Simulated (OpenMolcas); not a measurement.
**Br: a chain of runs**

Wanted: a series of 9 runs (ROHF/def2-SVP, CASSCF(7,4)/def2-SVP, CASPT2(7,4)/def2-SVP, CASPT2[IPEA 0](7,4)/def2-SVP, SC-NEVPT2(7,4)/def2-SVP, PC-NEVPT2(7,4)/def2-SVP, MC-PDFT[tPBE](7,4)/def2-SVP, MC-PDFT[ftPBE](7,4)/def2-SVP, and more) of Br. 

The calculation is run with OpenMolcas 26.06.

## Step 1: The energy at ROHF/def2-SVP (run 1)

Contents of step1.input:

```
* Br Hartree-Fock

&GATEWAY
  BASLIB = $CurrDir
  COORD
  1
  bohr
  Br     0.00000000     0.00000000     0.00000000
  BASIS = def2-SVP
  GROUP = NoSym

&SEWARD

&SCF
  UHF
  SPIN = 2
  PRORBITALS = 1 1

&RASSCF
  FILEORB = $Project.UnaOrb
  SPIN = 2
  NACTEL = 1 0 0
  INACTIVE = 17
  RAS2 = 1
  OUTORBITALS = Canonical
  ORBLISTING = NoCore
```

The basis set def2-SVP is read from a file made from the Basis Set Exchange's data (not shown).

Started as:

```
$ export MOLCAS_MEM=1860
$ pymolcas step1.input > step1.log
```

What it wrote:

```text
--- Start Module: gateway ---
[...]
--- Stop Module: gateway /rc=_RC_ALL_IS_WELL_ ---
[...]
      Basis functions           32
[...]
--- Start Module: scf ---
[...]
       Convergence after   9 Iterations
[...]
::    Total SCF energy                              -2572.0822019243
[...]
      Total spin, S                                     0.5029485169
[...]
--- Stop Module: scf /rc=_RC_ALL_IS_WELL_ ---
--- Start Module: rasscf ---
[...]
      Number of active orbitals                  1
[...]
      Spin quantum number                      0.5
[...]
      Active orbitals                            1
[...]
      Number of CSFs                             1
[...]
      Number of root(s) required                 1
[...]
      Convergence after  6 iterations
[...]
      printout of CI-coefficients larger than  0.05 for root  1
      energy=   -2572.078607
      conf/sym  1     Coeff  Weight
             1  u   1.00000 1.00000
      Natural orbitals and occupation numbers for root  1
      sym 1:   1.000000
      ************************************************************************************************************************
      *                                                    Final results                                                     *
[...]
::    RASSCF root number  1 Total energy:  -2572.07860666
[...]
      Total electronic charge=   35.000000
      Total            charge=   -0.000000
[...]
      Dipole Moment (debye):
      Origin of the operator (angstrom)=    0.0000    0.0000    0.0000
                   X= -2.8234E-10               Y=  6.5649E-11               Z= -1.2501E-09           Total=  1.2833E-09
      Quadrupole Moment (debye*angstrom):
[...]
--- Stop Module: rasscf /rc=_RC_ALL_IS_WELL_ ---
[...]
```

It took 3.3 s on 1 thread of Intel Xeon Platinum 8259CL at 2.50GHz (Skylake/Cascade Lake), shared host; peak memory 0.37 GiB.

## Step 2: The Br atom: a single-point energy at CASSCF(7,4)/def2-SVP (run 2)

Contents of step2.input:

```
* Br CASSCF

&GATEWAY
 BasLib
 $CurrDir
 Coord
 1
 bohr
 Br     0.00000000     0.00000000     0.00000000
 Basis
 def2-SVP
 Group
 NoSym

&SEWARD

&RASSCF
 FileOrb
 $CurrDir/step1.RasOrb
 Spin
 2
 Nactel
 7 0 0
 Inactive
 14
 Ras2
 4
 OrbListing
 NoCore
```

The basis set def2-SVP is read from a file made from the Basis Set Exchange's data (not shown).

Run the same way, it converges to -2572.07861 Eh (log not shown).

Runs 3 to 4 aren't shown in full; the table further down has their settings and results.

## Step 3: The Br atom: the energy at SC-NEVPT2(7,4)/def2-SVP (run 5)

Contents of step5.input:

```
* Br NEVPT2
>>> EXPORT MOLCAS_PRINT=2
&gateway
baslib=$CurrDir
coord
1
bohr
Br     0.00000000     0.00000000     0.00000000
basis=def2-SVP
group=NoSym
&seward
&rasscf
fileorb=$CurrDir/step2.RasOrb
spin=2
nactel=7 0 0
inactive=14
ras2=4
orblisting=NoCore
&caspt2
sc-nevpt2
frozen=9
```

The basis set def2-SVP is read from a file made from the Basis Set Exchange's data (not shown).

Started as:

```
$ export MOLCAS_MEM=1860
$ pymolcas step5.input > step5.log
```

What it wrote:

```text
--- Start Module: gateway ---
[...]
--- Stop Module: gateway /rc=_RC_ALL_IS_WELL_ ---
[...]
      Basis functions           32
[...]
--- Start Module: rasscf ---
[...]
      Number of active orbitals                  4
[...]
      Spin quantum number                      0.5
[...]
      Active orbitals                            4
[...]
      Number of CSFs                             4
[...]
      Number of root(s) required                 1
[...]
 ###    WARNING: Problems in orbital optimization.                           ###
 ###############################################################################
  Warning: In symmetry  1, orbital p=  15 has diagonal density matrix element D(p,p) close to two. (2 - D(p,p))=  0.000000E+00
[...]
 ###    WARNING: Problems in orbital optimization.                           ###
 ###############################################################################
  Warning: In symmetry  1, orbital p=  15 has diagonal density matrix element D(p,p) close to two. (2 - D(p,p))=  4.440892E-16
[...]
      Convergence after  4 iterations
[...]
      printout of CI-coefficients larger than  0.05 for root  1
      energy=   -2572.078607
      conf/sym  1111     Coeff  Weight
             1  222u   1.00000 1.00000
      Natural orbitals and occupation numbers for root  1
      sym 1:   2.000000   2.000000   2.000000   1.000000
      ************************************************************************************************************************
      *                                                    Final results                                                     *
[...]
::    RASSCF root number  1 Total energy:  -2572.07860666
[...]
      Total electronic charge=   35.000000
      Total            charge=   -0.000000
[...]
      Dipole Moment (debye):
      Origin of the operator (angstrom)=    0.0000    0.0000    0.0000
                   X= -3.3653E-11               Y=  7.6892E-12               Z= -1.4832E-10           Total=  1.5228E-10
      Quadrupole Moment (debye*angstrom):
[...]
--- Stop Module: rasscf /rc=_RC_ALL_IS_WELL_ ---
--- Start Module: caspt2 ---
[...]
 ###    WARNING: User changed nr of frozen orbitals.                         ###
 ###############################################################################
[...]
      E2 (Variational):          -0.1995102265
[...]
      E2 (Variational):          -0.1989515895
      Total energy:           -2572.2775582446
[...]
      Reference weight:           0.95909
[...]
::    SC-NEVPT2 Root  1     Total energy:  -2572.27755824
[...]
--- Stop Module: caspt2 /rc=_RC_ALL_IS_WELL_ ---
[...]
```

Wall time 2.5 s (1 thread of Intel Xeon Platinum 8259CL at 2.50GHz (Skylake/Cascade Lake), shared host); peak memory 0.37 GiB.

Runs 6 to 8 aren't shown in full; the table further down has their settings and results.

## Step 4: The Br atom: the energy at MRCI(7,4)/def2-SVP (run 9)

Contents of step9.input:

```
* Br MRCI

&GATEWAY
  BASLIB = $CurrDir
  COORD
  1
  bohr
  Br     0.00000000     0.00000000     0.00000000
  BASIS = def2-SVP
  GROUP = NoSym

&SEWARD

&RASSCF
  FILEORB = $CurrDir/step2.RasOrb
  SPIN = 2
  NACTEL = 7 0 0
  INACTIVE = 14
  RAS2 = 4
  ORBLISTING = NoCore

&MOTRA
  LUMORB
  FROZEN = 9

&GUGA
  ELECTRONS = 17
  SPIN = 2
  INACTIVE = 5
  ACTIVE = 4
  CIALL = 1

&MRCI
  SDCI
```

The basis set def2-SVP is read from a file made from the Basis Set Exchange's data (not shown).

Run the same way, it converges to -2572.28605 Eh (log not shown).

## Step 5: All runs side by side

| run | level | active rule | inactive | energy (Eh) | dipole moment (D) of the reference | wall time |
| --- | --- | --- | --- | --- | --- | --- |
| 1 | ROHF/def2-SVP | – | – | -2572.078607 | 0.00 | 3.3 s |
| 2 | CASSCF(7,4)/def2-SVP | full valence | 14 | -2572.078607 | 0.00 | 3.3 s |
| 3 | CASPT2(7,4)/def2-SVP | full valence | 14 | -2572.289830 | 0.00 | 2.4 s |
| 4 | CASPT2[IPEA 0](7,4)/def2-SVP | full valence | 14 | -2572.293385 | 0.00 | 3.3 s |
| 5 | SC-NEVPT2(7,4)/def2-SVP | full valence | 14 | -2572.277558 | 0.00 | 2.5 s |
| 6 | PC-NEVPT2(7,4)/def2-SVP | full valence | 14 | -2572.278117 | 0.00 | 2.5 s |
| 7 | MC-PDFT[tPBE](7,4)/def2-SVP | full valence | 14 | -2573.396263 | 0.00 | 3 s |
| 8 | MC-PDFT[ftPBE](7,4)/def2-SVP | full valence | 14 | -2573.703431 | 0.00 | 3.3 s |
| 9 | MRCI(7,4)/def2-SVP | full valence | 14 | -2572.286053 | 0.00 | 2.9 s |

## Step 6: Results

| quantity | value |
| --- | --- |
| Br atom, run 9: total energy | -2572.28605 Eh |
| Br atom, run 9: dipole moment (CASSCF density) | 0.00 D |

In words: Below the ROHF energy at the same shape and in the same basis (def2-SVP): CASSCF(7,4) +0.0 mEh; CASPT2(7,4) -211.2 mEh; CASPT2[IPEA 0](7,4) -214.8 mEh; SC-NEVPT2(7,4) -199.0 mEh; PC-NEVPT2(7,4) -199.5 mEh; MRCI(7,4) -207.4 mEh. Active-space methods hold only the correlation inside their space unless a perturbation or CI step follows. All runs together took 27 s, the longest 3.3 s.
